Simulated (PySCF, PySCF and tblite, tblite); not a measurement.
# C5H6F4O: conformers and averaged spectra, part 3 of 3

PySCF and tblite. Atoms count from 0.

### Step 14. Single-point energy, conformer 5: B3LYP/def2-SVP in water

Job settings and geometry (Å):

```
{"job": {"xc": "B3LYP", "basis": "def2-SVP", "solvent": "water", "kind": "sp"}, "charge": 0, "multiplicity": 1}
C      2.083662    -0.731437     0.448686
C      1.048451     0.309545     0.690053
O      0.809889     0.851274     1.732500
C      0.234501     0.729043    -0.572251
F      0.501693    -0.075813    -1.629717
F      0.677737     1.965632    -0.952189
C     -1.268023     0.814337    -0.292954
C     -1.892815    -0.551812    -0.037873
F     -1.951520    -1.287763    -1.168782
F     -1.158278    -1.276320     0.841291
H      2.728587    -0.427475    -0.374467
H      2.663984    -0.896388     1.351478
H      1.588751    -1.655826     0.151574
H     -1.393987     1.444782     0.588939
H     -1.765178     1.270909    -1.150945
H     -2.915052    -0.473741     0.363246
```

What it wrote:

```text
coarse grid: 14584 points
cycle   1  E = -667.8427371596  dE =  1.432e+00  |g| = 1.275e+00  |ddm| = 4.249e+00
cycle   2  E = -667.1167450323  dE =  7.260e-01  |g| = 2.366e+00  |ddm| = 3.229e+00
cycle   3  E = -668.1166082385  dE = -9.999e-01  |g| = 2.951e-01  |ddm| = 2.333e+00
cycle   4  E = -668.1321239305  dE = -1.552e-02  |g| = 1.120e-01  |ddm| = 3.195e-01
cycle   5  E = -668.1342108298  dE = -2.087e-03  |g| = 2.638e-02  |ddm| = 1.039e-01
cycle   6  E = -668.1343623301  dE = -1.515e-04  |g| = 6.033e-03  |ddm| = 3.011e-02
cycle   7  E = -668.1343690852  dE = -6.755e-06  |g| = 1.706e-03  |ddm| = 5.576e-03
final grid: 145896 points
cycle   8  E = -668.2387034856  dE = -4.526e-05  |g| = 9.093e-03  |ddm| = 3.370e-02
cycle   9  E = -668.2386775500  dE =  2.594e-05  |g| = 1.502e-02  |ddm| = 1.913e-02
cycle  10  E = -668.2387183806  dE = -4.083e-05  |g| = 2.005e-03  |ddm| = 1.266e-02
cycle  11  E = -668.2387191363  dE = -7.557e-07  |g| = 2.941e-04  |ddm| = 1.818e-03
cycle  12  E = -668.2387191483  dE = -1.203e-08  |g| = 1.303e-04  |ddm| = 3.389e-04
cycle  13  E = -668.2387191519  dE = -3.601e-09  |g| = 1.434e-05  |ddm| = 1.243e-04
cycle  14  E = -668.2387191519  dE = -4.638e-11  |g| = 4.882e-06  |ddm| = 1.904e-05
converged SCF energy = -668.2387191519
```

Wall time 15 s (1 thread of Arm Neoverse V1, shared host).

In short: HOMO -7.44 eV, LUMO -1.20 eV; dipole 1.29 D.

### Step 15. Boltzmann average: properties at B97-2/pcSseg-1 in water

Job settings and geometry (Å):

```
{"job": {"study": "conf", "smiles": "CC(=O)C(F)(F)CC(F)F", "search": {"seed": 5225, "n_embed": 150, "ff_keep": 22, "window": 3.0, "nmax": 9, "temps": [180, 230, 298.15, 330, 400], "t_ref": 298.15, "order": 0.002}, "level": {"nmr": {"xc": "B97-2", "basis": "pcSseg-1", "solvent": "water"}, "sp": {"xc": "B3LYP", "basis": "def2-SVP", "solvent": "water"}}, "kind": "conf"}, "charge": 0, "multiplicity": 1}
C     -1.922907     1.091650     0.554547
C     -1.278131     0.098323    -0.346721
O     -1.498953    -0.053579    -1.513764
C     -0.236182    -0.835658     0.343741
F     -0.821401    -2.054317     0.516352
F      0.052534    -0.407097     1.606393
C      1.043038    -0.989428    -0.474633
C      1.931195     0.236602    -0.309958
F      3.014062     0.140376    -1.108351
F      1.272494     1.361282    -0.687005
H     -2.706977     1.622089     0.022529
H     -2.325134     0.588981     1.432582
H     -1.166575     1.797297     0.897479
H      1.590640    -1.872866    -0.142321
H      0.764565    -1.103415    -1.525477
H      2.280135     0.388704     0.723196
```

What it wrote:

```text
conformer  sym    E(xTB)   E(DFT)   G(298.15 K)  weight  dipole/D
    1     C1      0.350    0.992    0.605   0.1478    2.752
    2     C1      0.000    0.000    0.000   0.4105    2.640
    3     C1      0.726    0.950    0.676   0.1313    2.543
    4     C1      0.782    1.393    1.205   0.0537    2.886
    5     C1      1.177    0.291    0.278   0.2567    1.290

mean shielding (ppm) by class
class atoms           180 K      230 K   298.15 K      330 K      400 K
  0 C  0             158.23    158.447    158.655    158.724    158.838
  1 C  1             -21.96    -21.861    -21.762    -21.729    -21.675
  2 O  2           -270.992   -271.243   -271.598   -271.743   -272.012
  3 C  3             64.298     64.368      64.44     64.466     64.508
  4 F  4,5          300.095    299.647    299.208    299.056    298.799
  5 C  6             144.04    144.041    144.028     144.02      144.0
  6 C  7             66.822     66.838     66.849     66.853     66.859
  7 F  8,9          313.642    313.229    312.858    312.737    312.542
  8 H  10,11,12      29.043     29.039     29.037     29.036     29.035
  9 H  13,14         28.763      28.78     28.798     28.804     28.814
 10 H  15            25.195     25.182      25.17     25.166     25.161
```

Run time: 4.3 min. Hardware: 1 thread of Arm Neoverse V1, shared host. This counts the runs that the step sums up.

The search (ETKDG and KDG, MMFF94s, GFN2-xTB) embedded 150 structures, kept 7 distinct ones after the force field and 7 after xTB; 5 were carried on (window 3.0 kcal/mol at the search's own energies). Energies: B3LYP/def2-SVP in water with D3(BJ).

The conformers at 298 K:

```csv
no.,group,mirror pair,ΔE xTB,ΔE DFT,ΔG,weight (%),μ (D),O2–C1–C3–F4 (°),F4–C3–C6–C7 (°),C3–C6–C7–F8 (°),"A, B, C (GHz)"
1,C1,yes,0.35,0.99,0.60,14.8,2.75,-114,-57,161,"2.50, 0.76, 0.69"
2,C1,yes,0.00,0.00,0.00,41.1,2.64,-75,-162,-176,"1.86, 0.98, 0.86"
3,C1,yes,0.73,0.95,0.68,13.1,2.54,-113,177,62,"2.05, 0.88, 0.81"
4,C1,yes,0.78,1.39,1.21,5.4,2.89,148,166,164,"1.77, 1.02, 0.85"
5,C1,yes,1.18,0.29,0.28,25.7,1.29,-173,57,-71,"1.75, 1.13, 0.97"
```

Energies in kcal/mol. ΔG holds xTB vibrations and rotation, symmetry numbers and mirror pairs.

Weights (%) by temperature:

```csv
no.,180 K,230 K,298 K,330 K,400 K
2,58.0,49.1,41.1,38.3,33.9
5,25.9,26.4,25.7,25.2,24.3
1,7.8,11.4,14.8,15.9,17.6
3,6.5,9.7,13.1,14.3,16.4
4,1.8,3.3,5.4,6.2,7.7
```

How the weights hang on the way they are made:

```csv
scheme,2,5,1,3,4,mean μ (D)
DFT free energy,41,26,15,13,5,2.31
"DFT energy, symmetry counted",48,29,9,10,5,2.26
DFT energy alone,48,29,9,10,5,2.26
"xTB energy, symmetry counted",44,6,25,13,12,2.60
xTB free energy,33,5,35,15,12,2.63
lowest conformer only,100,0,0,0,0,2.64
equal weights,20,20,20,20,20,2.42
conformers found from three starts alone,0,48,28,24,0,2.00
```

Shifts against references run at the same level (1H TMS 31.80, 13C TMS 187.1 ppm of shielding), by class of atoms, at 298 K:

```csv
atoms,environment,no. 2,no. 5,no. 1,average
C1,ketone carbonyl carbon,209.2,209.8,206.8,208.9
C3,"fully substituted sp3 carbon bonded to 2 F, α to a carbonyl",122.9,123.3,121.9,122.7
C7,sp3 CH bonded to 2 F,120.5,119.9,120.6,120.3
C6,sp3 CH2,43.0,43.5,41.8,43.1
C0,methyl carbon α to a carbonyl,29.5,29.1,25.8,28.5
H15,hydrogen on an sp3 CH bonded to 2 F,6.58,6.55,6.82,6.63
"H13, H14",hydrogen on an sp3 CH2,3.07,3.06,2.79,3.00
"H10, H11, H12",hydrogen on a methyl carbon α to a carbonyl,2.74,2.78,2.78,2.76
O2,ketone oxygen,-271.9 (σ),-266.6 (σ),-271.0 (σ),-271.6 (σ)
"F4, F5",fluorine of a CF2 group,301.4 (σ),299.7 (σ),299.6 (σ),299.2 (σ)
"F8, F9",fluorine of a CF2 group,315.6 (σ),310.9 (σ),309.3 (σ),312.9 (σ)
```

Effective distances for nuclear Overhauser effects, ⟨r⁻⁶⟩^(−1/6) over all pairs of two classes (Å): H13···H15 2.67; H10···H13 4.52.

### Step 16. What came out

What follows sums up all 3 parts.

```
                                     quantity                                                value
                                   conformers  5; the first in weight is no. 2 (C1), 41 % at 298 K
                      root-mean-square dipole                                               2.39 D
averaged 13C shifts (B97-2/pcSseg-1 in water)                  208.9, 122.7, 120.3, 43.1, 28.5 ppm
 averaged 1H shifts (B97-2/pcSseg-1 in water)                                 6.63, 3.00, 2.76 ppm
```

What this shows: Conformer 2 leads with 41 % at 298 K, and its share goes from 58 % at 180 K to 34 % at 400 K. Among conformers over 5 %, C6 differs by 5.3 ppm, while the average moves by 0.0 ppm from 180 to 400 K.
